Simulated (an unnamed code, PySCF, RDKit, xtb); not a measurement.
# C2H8OS2Si2: which of the isomers drawn lies lowest?, part 3 of 3

A sample of isomers of C2H8OS2Si2 is drawn. Aim: find which of them has the lowest free energy at 298.15 K, then its properties. The sample is small against all isomers, and the most stable one of this formula need not be in it.

xtb, the unnamed code and PySCF; isolated molecules. The steps go on from the part before.

## (15) NMR shieldings (GIAO PBE0/pcSseg-1)

An in-house driver calls PySCF's response routines at GIAO PBE0/pcSseg-1; it has no typed input.

The program printed:

```text
coarse grid: 14720 points
cycle   1  E = -1530.8245491921  dE =  6.155e-01  |g| = 7.523e-01  |ddm| = 3.677e+00
cycle   2  E = -1530.6211223577  dE =  2.034e-01  |g| = 1.279e+00  |ddm| = 1.672e+00
cycle   3  E = -1530.9269688004  dE = -3.058e-01  |g| = 1.194e-01  |ddm| = 1.193e+00
cycle   4  E = -1530.9300535482  dE = -3.085e-03  |g| = 4.617e-02  |ddm| = 1.957e-01
cycle   5  E = -1530.9305843555  dE = -5.308e-04  |g| = 8.900e-03  |ddm| = 6.435e-02
cycle   6  E = -1530.9306052012  dE = -2.085e-05  |g| = 2.948e-03  |ddm| = 1.542e-02
cycle   7  E = -1530.9306075122  dE = -2.311e-06  |g| = 7.044e-04  |ddm| = 4.110e-03
final grid: 123944 points
cycle   8  E = -1530.9852451194  dE = -1.664e-05  |g| = 9.250e-03  |ddm| = 2.429e-02
cycle   9  E = -1530.9852232649  dE =  2.185e-05  |g| = 1.368e-02  |ddm| = 1.808e-02
cycle  10  E = -1530.9852621791  dE = -3.891e-05  |g| = 1.248e-03  |ddm| = 1.171e-02
cycle  11  E = -1530.9852625296  dE = -3.505e-07  |g| = 2.342e-04  |ddm| = 1.503e-03
cycle  12  E = -1530.9852625418  dE = -1.220e-08  |g| = 8.865e-05  |ddm| = 3.356e-04
cycle  13  E = -1530.9852625436  dE = -1.761e-09  |g| = 2.236e-05  |ddm| = 9.255e-05
cycle  14  E = -1530.9852625437  dE = -1.264e-10  |g| = 5.874e-06  |ddm| = 2.885e-05
converged SCF energy = -1530.9852625437

GIAO shielding tensors (ppm)
atom      isotropic    diamagn.    paramagn.     s11        s22        s33       span
  0 C      142.541     251.426    -108.886    110.666    154.093    162.863     52.197
  1 C      139.621     250.650    -111.029    100.147    155.163    163.553     63.406
  2 O      273.328     399.377    -126.049    231.936    285.547    302.501     70.566
  3 S      546.047    1058.759    -512.713    435.973    544.992    657.175    221.202
  4 S      558.037    1058.424    -500.387    451.777    528.842    693.492    241.715
  5 Si     389.888     877.796    -487.907    346.271    360.911    462.483    116.212
  6 Si     330.162     877.515    -547.353    293.487    338.501    358.497     65.011
  7 H       26.328      27.815      -1.487     22.777     24.597     31.611      8.834
  8 H       26.282      29.915      -3.633     22.412     25.952     30.483      8.071
  9 H       26.376      27.416      -1.040     22.906     24.284     31.938      9.032
 10 H       25.318      26.740      -1.422     20.938     23.120     31.896     10.958
 11 H       28.491      32.511      -4.019     23.374     26.529     35.570     12.196
 12 H       28.336      29.932      -1.596     22.012     26.339     36.657     14.645
 13 H       28.609      29.384      -0.774     22.555     26.727     36.546     13.991
 14 H       28.179      29.403      -1.224     21.655     26.321     36.561     14.906
```

Isotropic shieldings, averaged over atoms that the bond graph makes equivalent (absolute, not shifts):

| atoms | shielding (ppm) |
| --- | --- |
| C1, C2 | 141.1 |
| O3 | 273.3 |
| S4, S5 | 552.0 |
| Si6 | 389.9 |
| Si7 | 330.2 |
| H8, H9, H10 | 26.33 |
| H11 | 25.32 |
| H12, H13, H14, H15 | 28.40 |

## (16) The cation at the same geometry (PBE0/def2-SVPD)

The input, input.yaml:

```yaml
crystal:
  periodic: [false, false, false]
  atoms:
    - {symbol: C, position_ang: [1.579317, 1.251709, -0.018366]}
    - {symbol: C, position_ang: [0.959709, 2.171384, -1.061317]}
    - {symbol: O, position_ang: [-1.385843, -1.358041, -0.704587]}
    - {symbol: S, position_ang: [1.732879, -0.482842, -0.648559]}
    - {symbol: S, position_ang: [-0.694606, 1.567185, -1.631704]}
    - {symbol: Si, position_ang: [-2.309776, -1.377968, 0.685805]}
    - {symbol: Si, position_ang: [-0.223678, -0.542318, -1.554163]}
    - {symbol: H, position_ang: [-3.616420, -0.709705, 0.433010]}
    - {symbol: H, position_ang: [-1.604981, -0.677265, 1.798433]}
    - {symbol: H, position_ang: [-2.542649, -2.797292, 1.065272]}
    - {symbol: H, position_ang: [-0.152288, -1.224973, -2.865641]}
    - {symbol: H, position_ang: [0.990429, 1.252236, 0.911164]}
    - {symbol: H, position_ang: [2.604257, 1.575366, 0.221111]}
    - {symbol: H, position_ang: [1.620565, 2.273282, -1.934992]}
    - {symbol: H, position_ang: [0.784154, 3.173231, -0.638159]}
basis:
  gaussian:
    orbitals: def2-SVPD
total_charge: 1
magnetization:
  spin_polarized: true
  initial_magnetization: 1
hamiltonian:
  xc: pbe0
```

Command:

```sh
$ dft run input.yaml --threads 4 --pin off --max-ram 7830MiB --events-out events.jsonl --progress --plain --runs-dir runs
```

The program printed, cut to the lines that bear on the results:

```text
Warning: RAYON_NUM_THREADS=4 ignored (pool sized by the plan → 4); use --threads N
Functional definition: PBE0
  name "PBE0"
[...]
2075 factors; their error is unknown
[...]
mean field -41639.09927610 eV, -1530.2086744014 hartree, gradient 3.6e-5 eV, S^2 0.757562; 7 other end points of the search recorded, 0 dependent functions left out
reference -41639.09933445 eV, -1530.2086765459 hartree; 44, 43 occupied and 185, 186 virtual orbitals, 2075 factors
Total energy: -41639.09933445 eV, -1530.2086765459 hartree
```

Run time: 26 s. Hardware: 4 threads of Arm Neoverse V1, shared host; peak memory 1.3 GiB.

Difference from the parent: 8.94 eV.

## (17) The anion at the same geometry (PBE0/def2-SVPD)

input.yaml, as its differences from that of step 16:

```diff
@@ -21,3 +21,3 @@
     orbitals: def2-SVPD
-total_charge: 1
+total_charge: -1
 magnetization:
@@ -26,2 +26,4 @@
 hamiltonian:
-  xc: pbe0
+  xc: {name: PBE0}
+scf:
+  lower_state_search: off
```

Command:

```sh
$ dft run input.yaml --threads 4 --pin off --max-ram 7830MiB --events-out events.jsonl --progress --plain --runs-dir runs
```

The program printed, cut to the lines that bear on the results:

```text
Warning: RAYON_NUM_THREADS=4 ignored (pool sized by the plan → 4); use --threads N
Functional definition: PBE0
  name "PBE0"
[...]
2075 factors; their error is unknown
[...]
mean field -41647.19840265 eV, -1530.5063118125 hartree, gradient 6.4e-6 eV, S^2 0.751790; 0 other end points of the search recorded, 0 dependent functions left out
reference -41647.19845680 eV, -1530.5063138022 hartree; 45, 44 occupied and 184, 185 virtual orbitals, 2075 factors
Total energy: -41647.19845680 eV, -1530.5063138022 hartree
Checks for a lower state left out: stability, starts, cluster_reference, orbital_swaps, neighbouring_geometries, increment
```

Run time: 12 s. Hardware: 4 threads of Arm Neoverse V1, shared host; peak memory 1.1 GiB.

Parent less the species with the added electron: -0.85 eV. The extra electron isn't bound at this geometry, so the number measures the basis, not the molecule.

## (18) The triplet at the same geometry (PBE0/def2-SVPD)

input.yaml, as its differences from that of step 17:

```diff
@@ -21,9 +21,6 @@
     orbitals: def2-SVPD
-total_charge: -1
 magnetization:
   spin_polarized: true
-  initial_magnetization: 1
+  initial_magnetization: 2
 hamiltonian:
   xc: {name: PBE0}
-scf:
-  lower_state_search: off
```

Command:

```sh
$ dft run input.yaml --threads 4 --pin off --max-ram 7830MiB --events-out events.jsonl --progress --plain --runs-dir runs
```

The program printed, cut to the lines that bear on the results:

```text
Warning: RAYON_NUM_THREADS=4 ignored (pool sized by the plan → 4); use --threads N
Functional definition: PBE0
  name "PBE0"
[...]
2075 factors; their error is unknown
[...]
mean field -41643.10179417 eV, -1530.3557642277 hartree, gradient 1.1e-5 eV, S^2 2.007612; 6 other end points of the search recorded, 0 dependent functions left out
reference -41643.10185051 eV, -1530.3557662980 hartree; 45, 43 occupied and 184, 186 virtual orbitals, 2075 factors
Total energy: -41643.10185051 eV, -1530.3557662980 hartree
```

Run time: 67 s. Hardware: 4 threads of Arm Neoverse V1, shared host; peak memory 1.9 GiB.

It lies 4.94 eV above the singlet.

## (19) Results

What follows sums up all 3 parts.

| quantity | value |
| --- | --- |
| lowest structure found | [SiH3]O[SiH]1SCCS1, singlet |
| next finalist | [SiH3]O[C@@H]1CS[SiH2]S1, singlet, 47.2 kcal/mol higher in G |
| share at equilibrium, among the finalists | 100.0 % |
| funnel | 14 starts, 12 minima at GFN2-xTB, 6 screening runs, 3 relaxed, 3 ranked |
| dipole moment (PBE0/def2-SVPD) | 1.96 D |
| HOMO energy (PBE0/def2-SVPD) | -7.13 eV |
| LUMO energy (PBE0/def2-SVPD) | -0.53 eV |
| HOMO–LUMO gap (PBE0/def2-SVPD) | 6.60 eV |
| lowest excitation (TD-PBE0/def2-SVPD) | 5.17 eV (f = 0.002) |
| strongest of the states computed, same level | 6.55 eV (f = 0.053) |
| lowest triplet excitation, same level, Tamm-Dancoff | 4.79 eV |
| vertical ionisation energy | 8.94 eV |
| vertical electron affinity | -0.85 eV (unbound: the value depends on the basis) |
| vertical triplet less singlet | +4.94 eV |

`[SiH3]O[SiH]1SCCS1` comes out lowest. Among the finalists first place is clear (47.2 kcal/mol); structures outside the list aren't covered. B3LYP/def2-SVP, HF/def2-SVP and MP2/def2-SVP already put its bonding pattern lowest among the structures in one piece. Lowest found is not proven lowest: the search is finite, and each finalist counts with one conformer. Only 5 drawn patterns were tried, so whole families of isomers are missing, and the result ranks this sample alone. The lowest isomer need not be the one that is made and kept in a bottle, which depends on barriers.
